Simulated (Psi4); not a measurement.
**TlI (thallium iodide) at MP2/def2-SVP (density fitting, core potential, density fitting for correlation, sweep point 3)**

Aim: the vertical ionisation energy of TlI (thallium iodide) at MP2/def2-SVP (density fitting, core potential, density fitting for correlation, sweep point 3), from 2 runs. 

The calculation is run with Psi4 1.11.

4 further runs of the same task are left out: 4 set aside as unsound or not needed.

### Step 1. The structure to begin with

The species is TlI (2 atoms), meant as a singlet with charge 0. SMILES: `[I][Tl]`. The shape is that of a PBE0-D4/def2-TZVP optimisation.

Bond lengths: I1–Tl2 2.841 Å.

### Step 2. The energy at MP2/def2-SVP (density fitting, core potential, density fitting for correlation, sweep point 3)

Input file run.py:

```python
import psi4

psi4.set_memory(1600000000)
psi4.set_num_threads(1)
psi4.core.set_output_file('itl.out', False)

mol = psi4.geometry("""
I      0.000000     0.000000    -0.008400
Tl     0.000000     0.000000     2.832460
symmetry c1
""")

psi4.set_options({
    'basis': 'def2-SVP',
    'reference': 'rhf',
    'puream': True,
    'scf_type': 'df',
    'num_frozen_docc': 8,
    'd_convergence': 0.0001,
    'e_convergence': 0.0001,
})

e = psi4.energy("mp2")
print(f'mp2 energy: {e:.10f} Eh')
for k, v in sorted(psi4.core.scalar_variables().items()):
    print(f'{k:45s} {v:18.10f}')
```

Command:

```
$ python run.py
```

itl.out:

```text
[...]
    !!!  WARNING: ECP capability is in beta. Please check occupations closely.  !!!
[...]
  Running in c1 symmetry.
[...]
  Nuclear repulsion =   97.793638405887648
[...]
  Multiplicity = 1
[...]
  Nalpha       = 23
  Nbeta        = 23
[...]
    Number of basis functions: 52
[...]
   @DF-RHF iter   1:  -468.06992845276113   -4.51070e+00   9.57352e-03 ADIIS/DIIS
[...]
   @DF-RHF iter   6:  -468.25432887394078   -1.29845e-05   1.32069e-05 DIIS
[...]
    Orbital Energies [Eh]
    ---------------------
    Doubly Occupied:
       1A     -7.683077     2A     -5.677532     3A     -5.534030
       4A     -5.530095     5A     -5.530091     6A     -3.504097
       7A     -3.504096     8A     -3.499608     9A     -2.228321
      10A     -2.226616    11A     -2.226612    12A     -2.222720
      13A     -2.222720    14A     -0.889556    15A     -0.879714
      16A     -0.879713    17A     -0.875038    18A     -0.875037
      19A     -0.824209    20A     -0.499275    21A     -0.337880
      22A     -0.337872    23A     -0.322142
[...]
  @DF-RHF Final Energy:  -468.25432887394078
   => Energetics <=
    Nuclear Repulsion Energy =             97.7936384058876484
    One-Electron Energy =               -1015.4744459576627378
    Two-Electron Energy =                 449.4264786778342682
    Total Energy =                       -468.2543288739407785
[...]
 Multipole Moments:
 ------------------------------------------------------------------------------------
     Multipole            Electronic (a.u.)      Nuclear  (a.u.)        Total (a.u.)
 ------------------------------------------------------------------------------------
 L = 1.  Multiply by 2.5417464519 to convert [e a0] to [Debye]
 Dipole X            :          0.0000393            0.0000000            0.0000393
 Dipole Y            :         -0.0000080            0.0000000           -0.0000080
 Dipole Z            :         41.7415991          -39.7825265            1.9590726
 Magnitude           :                                                    1.9590726
[...]
```

On the terminal:

```text
mp2 energy: -468.4352749444 Eh
CURRENT CORRELATION ENERGY                         -0.1809460704
CURRENT ENERGY                                   -468.4352749444
CURRENT REFERENCE ENERGY                         -468.2543288739
CUSTOM SCS-MP2 CORRELATION ENERGY                  -0.1714123951
CUSTOM SCS-MP2 TOTAL ENERGY                      -468.4257412691
DD SOLVATION ENERGY                                 0.0000000000
HF KINETIC ENERGY                                 170.3716444141
HF POTENTIAL ENERGY                              -638.6259732880
HF TOTAL ENERGY                                  -468.2543288739
HF VIRIAL RATIO                                     3.7484287687
MP2 CORRELATION ENERGY                             -0.1809460704
MP2 DOUBLES ENERGY                                 -0.1809460704
MP2 OPPOSITE-SPIN CORRELATION ENERGY               -0.1281888904
MP2 SAME-SPIN CORRELATION ENERGY                   -0.0527571800
MP2 SINGLES ENERGY                                 -0.0000000000
MP2 TOTAL ENERGY                                 -468.4352749444
NUCLEAR REPULSION ENERGY                           97.7936384059
ONE-ELECTRON ENERGY                             -1015.4744459577
PCM POLARIZATION ENERGY                             0.0000000000
PE ENERGY                                           0.0000000000
SCF ITERATION ENERGY                             -468.2543288739
SCF ITERATIONS                                      6.0000000000
SCF TOTAL ENERGY                                 -468.2543288739
SCS-MP2 CORRELATION ENERGY                         -0.1714123951
SCS-MP2 TOTAL ENERGY                             -468.4257412691
TWO-ELECTRON ENERGY                               449.4264786778
```

It took 3.6 s on 1 thread of Intel Xeon at 2.70GHz, shared host; peak memory 0.2 GiB.

### Step 3. The doublet cation at the same level

Input file calc.py:

```python
import psi4

psi4.set_memory('1600 MB')
psi4.set_num_threads(1)
psi4.core.set_output_file('itl.out', False)

m = psi4.geometry("""
1 2
I      0.000000     0.000000    -0.008400
Tl     0.000000     0.000000     2.832460
symmetry c1
""")

options = {'basis': 'def2-SVP', 'reference': 'uhf', 'puream': True, 'scf_type': 'df', 'num_frozen_docc': 8, 'd_convergence': 0.0001, 'e_convergence': 0.0001, 'maxiter': 100}
psi4.set_options(options)

result, w = psi4.energy("mp2", return_wfn=True)
print(f'mp2 energy: {result:.10f} Eh')
```

Command:

```
$ python calc.py
```

itl.out:

```text
[...]
    !!!  WARNING: ECP capability is in beta. Please check occupations closely.  !!!
[...]
  Running in c1 symmetry.
[...]
  Nuclear repulsion =   97.793638405887648
[...]
  Multiplicity = 2
[...]
  Nalpha       = 23
  Nbeta        = 22
[...]
    Number of basis functions: 52
[...]
   @DF-UHF iter   1:  -467.78096785293320   -4.22174e+00   8.24003e-03 ADIIS/DIIS
[...]
   @DF-UHF iter   8:  -467.96025073511186   -3.83772e-05   1.19292e-05 DIIS
[...]
   @S^2 Observed:                7.851479206E-01
[...]
    Orbital Energies [Eh]
    ---------------------
    Alpha Occupied:
       1A     -7.948208     2A     -5.906952     3A     -5.812636
       4A     -5.787910     5A     -5.787909     6A     -3.733529
       7A     -3.731405     8A     -3.731405     9A     -2.503585
      10A     -2.496306    11A     -2.496305    12A     -2.475973
      13A     -2.475973    14A     -1.140056    15A     -1.107101
      16A     -1.107101    17A     -1.104725    18A     -1.104725
      19A     -1.084681    20A     -0.738689    21A     -0.593281
      22A     -0.578522    23A     -0.578495
    Alpha Virtual:
      24A     -0.168858    25A     -0.168856    26A     -0.115470
[...]
  @DF-UHF Final Energy:  -467.96025073511186
   => Energetics <=
    Nuclear Repulsion Energy =             97.7936384058876484
    One-Electron Energy =               -1004.2920831878518584
    Two-Electron Energy =                 438.5381940468523112
    Total Energy =                       -467.9602507351118561
  UHF NO Occupations:
  HONO-2 :   21  A 1.9982720
  HONO-1 :   22  A 1.9846083
[...]
 Multipole Moments:
 ------------------------------------------------------------------------------------
     Multipole            Electronic (a.u.)      Nuclear  (a.u.)        Total (a.u.)
 ------------------------------------------------------------------------------------
 L = 1.  Multiply by 2.5417464519 to convert [e a0] to [Debye]
 Dipole X            :         -0.0054175            0.0000000           -0.0054175
 Dipole Y            :          0.0013155            0.0000000            0.0013155
 Dipole Z            :         41.0043924          -39.7825265            1.2218659
 Magnitude           :                                                    1.2218786
[...]
```

On the terminal:

```text
mp2 energy: -468.1152679467 Eh
```

Run time: 3.3 s. Hardware: 1 thread of Intel Xeon at 2.70GHz, shared host; peak memory 0.2 GiB.

### Step 4. Results

Level: MP2/def2-SVP (density fitting, core potential, density fitting for correlation, sweep point 3), 8 core orbitals frozen.

```
                                                                  quantity          value
                                                 singlet TlI: total energy  -468.43527 Eh
                          singlet TlI: HOMO energy (Hartree–Fock orbitals)       -8.77 eV
                          singlet TlI: LUMO energy (Hartree–Fock orbitals)        0.41 eV
                        singlet TlI: HOMO–LUMO gap (Hartree–Fock orbitals)        9.18 eV
                  singlet TlI: correlation energy (8 core orbitals frozen)     -180.9 mEh
                                              doublet cation: total energy  -468.11527 Eh
doublet cation: HOMO energy (Hartree–Fock orbitals) (highest over α and β)      -15.32 eV
 doublet cation: LUMO energy (Hartree–Fock orbitals) (lowest over α and β)       -7.30 eV
               doublet cation: correlation energy (8 core orbitals frozen)     -155.0 mEh
                         doublet cation: ⟨S²⟩ of the reference determinant          0.785
                        vertical ionisation energy (to the doublet cation)       8.708 eV
```

**Reading.** The vertical ionisation energy comes to 8.71 eV (840 kJ/mol).
